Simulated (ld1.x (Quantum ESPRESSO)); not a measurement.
# Nd: generating and testing a TM potential

Aim: build the potential from the settings below, then test how well it stands in for the atom: other configurations, scattering, ghost states and the plane-wave cutoff that it needs.

Program: ld1.x (Quantum ESPRESSO) 7.5. Reference atom: LDA (PW92), scalar-relativistic, spherical and spin-unpolarised. All values are calculated.

## (1) The design

The settings as typed:

```
element                        : neodymium (Nd, Z = 60)
type                           : norm-conserving Troullier–Martins (Kleinman–Bylander form)
frozen core                    : [Kr] 4d10
valence charge                 : 14
reference configuration        : 4f4 5s2 5p6 5d0 6s2 6p0
partial waves                  : 5s (bound): rc 1.70 bohr; 5p (bound): rc 1.65 bohr; 5d (bound, empty): rc 3.25 bohr; 4f (bound): rc 1.60 bohr
occupied shells without a wave : 6s
local potential                : all-electron potential smoothed inside 1.90 bohr (lloc = -2)
core correction                : not asked for
```

An earlier all-electron run gives the scale for the radii.

All-electron outer shells of the reference configuration (LDA (PW92), scalar-relativistic, ld1.x):

```tsv
shell	level (eV)	outermost node (bohr)	outermost maximum (bohr)
4p	-225.46	0.32	0.59
4d	-116.56	0.29	0.62
5s	-40.58	0.72	1.32
5p	-22.16	0.77	1.50
6s	-3.63	1.77	3.74
5d	-2.06	0.88	2.27
4f	-1.94	–	0.67
6p	-1.28	2.13	5.04
```

## (2) Generation

The input, Nd.in:

```
 &input
   title='Nd', zed=60., rel=1, dft='PW', iswitch=3,
   config='[Xe] 4f4 5d0 6s2 6p0',
   nld=4, rlderiv=3.55, eminld=-5.0, emaxld=5.0, deld=0.02
 /
 &inputp
   pseudotype=2, tm=.true., lloc=-2, rcloc=1.90,
   nlcc=.false.,
   file_pseudopw='Nd.UPF', file_wfcaegen='ae.wfc', file_wfcncgen='nc.wfc', file_beta='beta', file_chi='chi'
 /
4
5S  1  0   2.00   0.00  1.70  1.70  0.0
5P  2  1   6.00   0.00  1.65  1.65  0.0
5D  3  2   0.00   0.00  3.25  3.25  0.0
4F  4  3   4.00   0.00  1.60  1.60  0.0
 &test
   configts(1)='4f4 5s2 5p6 5d0 6s2 6p0'
 /
```

Run with:

```sh
$ ld1.x < Nd.in > Nd.out
```

What the program wrote to Nd.out (without the banner and most projector matrices):

```text
     Program LD1 v.7.5
     --------------------------- All-electron run ----------------------------

     Nd
     scalar relativistic calculation

     atomic number is 60.00
     dft =PW   lsd =0 sic =0 latt =0  beta=0.20 tr2=1.0E-14
     Exchange-correlation= PW
                           (   1   4   0   0   0   0   0)
     mesh =1257 r(mesh) = 100.04854 a.u. xmin = -7.00 dx = 0.01250
     1 Ry =  13.60569312 eV, c = 137.03599908

     n l     nl                  e(Ry)          e(Ha)          e(eV)
     1 0     1S 1( 2.00)     -3186.9325     -1593.4662    -43360.4251
     2 0     2S 1( 2.00)      -515.5423      -257.7711     -7014.3100
     2 1     2P 1( 6.00)      -461.0799      -230.5399     -6273.3114
     3 0     3S 1( 2.00)      -111.8095       -55.9048     -1521.2458
     3 1     3P 1( 6.00)       -94.6329       -47.3165     -1287.5463
     4 0     4S 1( 2.00)       -22.2005       -11.1003      -302.0536
     4 1     4P 1( 6.00)       -16.5707        -8.2853      -225.4557
     3 2     3D 1(10.00)       -70.7455       -35.3727      -962.5415
     5 0     5S 1( 2.00)        -2.9824        -1.4912       -40.5769
     5 1     5P 1( 6.00)        -1.6290        -0.8145       -22.1639
     4 2     4D 1(10.00)        -8.5672        -4.2836      -116.5621
     4 3     4F 1( 4.00)        -0.1425        -0.0713        -1.9394
     5 2     5D 1( 0.00)        -0.1511        -0.0756        -2.0559
     6 0     6S 1( 2.00)        -0.2671        -0.1336        -3.6345
     6 1     6P 1( 0.00)        -0.0939        -0.0469        -1.2773

     final scf error:  2.0E-15 reached in  30 iterations

     Etot =  -19234.194584 Ry,   -9617.097292 Ha, -261694.548981 eV

     Ekin =   20467.362726 Ry,   10233.681363 Ha,  278472.656284 eV
     Encl =  -46729.321453 Ry,  -23364.660726 Ha, -635784.807534 eV
     Eh   =    7458.190375 Ry,    3729.095187 Ha,  101473.849495 eV
     Exc  =    -430.426232 Ry,    -215.213116 Ha,   -5856.247225 eV

     normalization and overlap integrals

     s(1S/1S) =  1.000000  <r> =   0.0236  <r2> =    0.0008  r(max) =   0.0151
     s(2S/2S) =  1.000000  <r> =   0.1010  <r2> =    0.0120  r(max) =   0.0857
     s(2P/2P) =  1.000000  <r> =   0.0888  <r2> =    0.0096  r(max) =   0.0693
     s(3S/3S) =  1.000000  <r> =   0.2667  <r2> =    0.0812  r(max) =   0.2449
     s(3P/3P) =  1.000000  <r> =   0.2647  <r2> =    0.0812  r(max) =   0.2389
     s(4S/4S) =  1.000000  <r> =   0.6076  <r2> =    0.4168  r(max) =   0.5659
     s(4P/4P) =  1.000000  <r> =   0.6435  <r2> =    0.4712  r(max) =   0.5875
     s(3D/3D) =  1.000000  <r> =   0.2418  <r2> =    0.0689  r(max) =   0.1956
     s(5S/5S) =  1.000000  <r> =   1.4712  <r2> =    2.4371  r(max) =   1.3240
     s(5P/5P) =  1.000000  <r> =   1.7308  <r2> =    3.4103  r(max) =   1.5003
     s(4D/4D) =  1.000000  <r> =   0.7075  <r2> =    0.5812  r(max) =   0.6176
     s(4F/4F) =  1.000001  <r> =   1.1268  <r2> =    1.8293  r(max) =   0.6657
     s(5D/5D) =  1.000000  <r> =   3.2834  <r2> =   13.3693  r(max) =   2.2663
     s(6S/6S) =  1.000000  <r> =   4.3755  <r2> =   21.7339  r(max) =   3.7365
     s(6P/6P) =  1.000000  <r> =   6.0387  <r2> =   41.7721  r(max) =   5.0438

     ------------------------ End of All-electron run ------------------------

     --------------------- Generating NC pseudopotential ---------------------

      Generating local potential from pseudized AE potential:
      Matching radius rcloc =   1.9000
      Enforcing V''(0)=0 (lloc=-2)

      Local pseudo, rcloc= 1.879 Estimated cut-off energy=     9.00 Ry

      Wfc   5S  rcut= 1.700  Using Troullier-Martins method

      Wfc   5P  rcut= 1.658  Using Troullier-Martins method

      Wfc   5D  rcut= 3.257  Using Troullier-Martins method

      Wfc   4F  rcut= 1.617  Using Troullier-Martins method

     ------------------- End of pseudopotential generation -------------------

     [... the all-electron block is printed once more ...]


     Computing logarithmic derivative in   3.53221

       Warning: n=3, l=1 expected 1 nodes, found 0
       Setting wfc to zero for this iteration
       (This warning will only be printed once per wavefunction)

     Computing logarithmic derivative in   3.53221
     Computing the partial wave expansion
     R is outside the sphere for l=    0 j= 0.00
     R is outside the sphere for l=    1 j= 0.00
     R is outside the sphere for l=    2 j= 0.00
     R is outside the sphere for l=    3 j= 0.00

     ---------------------- Testing the pseudopotential ----------------------

     Nd
     scalar relativistic calculation

     atomic number is 60.00   valence charge is 14.00
     dft =PW   lsd =0 sic =0 latt =0  beta=0.20 tr2=1.0E-14
     mesh =1257 r(mesh) = 100.04854 xmin = -7.00 dx = 0.01250

     n l     nl             e AE (Ry)        e PS (Ry)    De AE-PS (Ry)
     4 3     4F   1( 4.00)       -0.14255       -0.14254       -0.00000
     1 0     5S   1( 2.00)       -2.98235       -2.98237        0.00001
     2 1     5P   1( 6.00)       -1.62902       -1.62903        0.00001
     3 2     5D   1( 0.00)       -0.15111       -0.15111        0.00000
     2 0     6S   1( 2.00)       -0.26713       -0.26250       -0.00463
     3 1     6P   1( 0.00)       -0.09388       -0.09388        0.00000

     eps = 8.4E-15  iter = 14

     Etot =  -19234.194584 Ry,   -9617.097292 Ha, -261694.548981 eV
     Etotps =  -112.044974 Ry,     -56.022487 Ha,   -1524.449532 eV

     Ekin =      90.450574 Ry,      45.225287 Ha,    1230.642757 eV
     Encl =    -237.641678 Ry,    -118.820839 Ha,   -3233.279745 eV
     Ehrt =      99.361957 Ry,      49.680978 Ha,    1351.888289 eV
     Ecxc =     -13.384604 Ry,      -6.692302 Ha,    -182.106809 eV
     Epseu=     -50.831223 Ry,     -25.415612 Ha,    -691.594024 eV

     ---------------------- End of pseudopotential test ----------------------
```

Run time: 3.9 s. Hardware: 1 thread of AMD EPYC 9R45, shared host. (Generation and the later configuration tests together.)

Partial waves on a coarse radial grid (AE all-electron, PS pseudo):

| r (bohr) | 4f AE | 4f PS | 5p AE | 5p PS |
| --- | --- | --- | --- | --- |
| 0.163 | 0.1713 | 0.0157 | 0.2682 | 0.0136 |
| 0.325 | 0.5996 | 0.1887 | -0.0837 | 0.0556 |
| 0.488 | 0.8749 | 0.6006 | -0.4484 | 0.1302 |
| 0.650 | 0.9517 | 0.9870 | -0.2788 | 0.2411 |
| 0.813 | 0.9187 | 1.0934 | 0.1024 | 0.3897 |
| 0.975 | 0.8408 | 0.9738 | 0.4536 | 0.5599 |
| 1.138 | 0.7499 | 0.8033 | 0.6984 | 0.7210 |
| 1.300 | 0.6615 | 0.6720 | 0.8312 | 0.8328 |
| 1.463 | 0.5800 | 0.5805 | 0.8774 | 0.8774 |
| 1.625 | 0.5083 | 0.5083 | 0.8633 | 0.8633 |
| 1.788 | 0.4453 | 0.4453 | 0.8120 | 0.8120 |
| 1.950 | 0.3913 | 0.3913 | 0.7408 | 0.7408 |
| 2.113 | 0.3444 | 0.3444 | 0.6606 | 0.6606 |
| 2.275 | 0.3042 | 0.3042 | 0.5800 | 0.5800 |
| 2.438 | 0.2695 | 0.2695 | 0.5026 | 0.5026 |
| 2.600 | 0.2396 | 0.2396 | 0.4318 | 0.4318 |
| 2.763 | 0.2137 | 0.2137 | 0.3678 | 0.3678 |
| 2.925 | 0.1914 | 0.1914 | 0.3119 | 0.3119 |
| 3.088 | 0.1718 | 0.1718 | 0.2629 | 0.2629 |
| 3.250 | 0.1548 | 0.1548 | 0.2209 | 0.2209 |
| 3.413 | 0.1398 | 0.1398 | 0.1849 | 0.1849 |
| 3.575 | 0.1268 | 0.1268 | 0.1546 | 0.1546 |
| 3.738 | 0.1151 | 0.1151 | 0.1287 | 0.1287 |
| 3.900 | 0.1048 | 0.1048 | 0.1071 | 0.1071 |
| 4.063 | 0.0956 | 0.0956 | 0.0889 | 0.0889 |
| 4.225 | 0.0874 | 0.0874 | 0.0737 | 0.0737 |

[end of part 1 of 2]
